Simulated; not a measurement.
# Y2Pd: one candidate structure

Where does Y2Pd go from the start given, TbCd2 type (P6/mmm, No. 191)?

Program: an electronic-structure code. Level of theory: DFT PBE, scalar-relativistic, plane waves, PAW. These are calculated values, not measurements.

### 1 The structure to begin with

It takes space group P6/mmm (No. 191, hexagonal). Conventional cell: a = 4.685 Å, b = 4.685 Å, c = 3.295 Å, α = 90.00°, β = 90.00°, γ = 120.00°. Y (site symmetry -6m2) is surrounded by 3 Y at 2.71 Å. Around Pd (site symmetry 6/mmm) lie 12 Y at 3.17 Å and 2 Pd at 3.30 Å.

Coordinates:

```xyz
3
Lattice="4.6852 0.0000 0.0000 -2.3426 4.0575 0.0000 0.0000 0.0000 3.2954" Properties=species:S:1:pos:R:3 pbc="T T T"
Y     0.0000    2.7050    1.6477
Y     2.3426    1.3525    1.6477
Pd    0.0000    0.0000    0.0000
```

### 2 Quick check of gap, pressure and forces

Contents of input.yaml:

```yaml
crystal:
  lattice:
    - [4.6852047236, 0.0, 0.0]
    - [-2.3426023618, 4.0575063126, 0.0]
    - [0.0, 0.0, 3.2954052739]
  atoms:
    - { symbol: "Y", position: [0.3333333333, 0.6666666667, 0.5] }
    - { symbol: "Y", position: [0.6666666667, 0.3333333333, 0.5] }
    - { symbol: Pd, position: [0.0, 0.0, 0.0] }
basis:
  ecutwfc: 420
kpoints:
  mp_grid: { grid: [6, 6, 6] }
hamiltonian:
  xc: pbe
scf:
  occupations: { method: gaussian, width: 0.1 }
  lower_state_search: "off"
output:
  forces: true
  stress: true
  eigenvalues: true
```

Started as:

```bash
$ dft run input.yaml --threads 1 --pin off --max-ram 2560MiB --backend cpu --events-out ev --progress --plain --runs-dir out
```

Output, cut to the lines that bear on the results:

```text
[...]
SCF converged after 6 iterations
Free energy (F): -14669.757525 eV
[...]
E sigma→0 (E₀):  -14669.748623 eV
Entropy (-TS):   -0.017805 eV (-5.935 meV/atom)
Fermi energy:    14.964860 eV
[...]
--- Forces (eV/Å), atoms counted from 1 ---
  atom   1  Y      0.00000000     0.00000000     0.00000000
  atom   2  Y     -0.00000000    -0.00000000    -0.00000000
  atom   3  Pd     0.00000000     0.00000000     0.00000000
[...]
--- Stress (GPa, compression-positive) ---
       13.557511       0.000000       0.000000
        0.000000      13.557511       0.000000
        0.000000       0.000000      -2.992439
  P = ⅓ Tr σ = 8.0409 GPa (80.409 kbar)
--- Band table (eV; the first three rows and the last of 28) ---
  k-point 0: bands = ["-69.6659", "-35.3666", "-35.3666", "-35.3375", "-27.8719", "-27.1687", "-8.7105", "-8.7105", "-7.3889", "-6.8512", "-6.8512", "-6.8350", "9.4593", "11.1149", "12.0688", "12.0688", "12.4362", "12.4362", "14.9759", "14.9759", "15.0238", "16.5045", "17.4492", "17.4492"]
[...]
```

Wall time 3 s (1 thread of Intel Xeon Platinum 8259CL at 2.50GHz (Skylake/Cascade Lake), shared host); peak memory 0.4 GiB.

The probe gives pressure 8.0 GPa, largest force 0.00 eV/Å, gap on this mesh none (metal). Stress or forces are large, so a loose relaxation on a coarse mesh comes first.

(Part 1 of 3 ends here.)
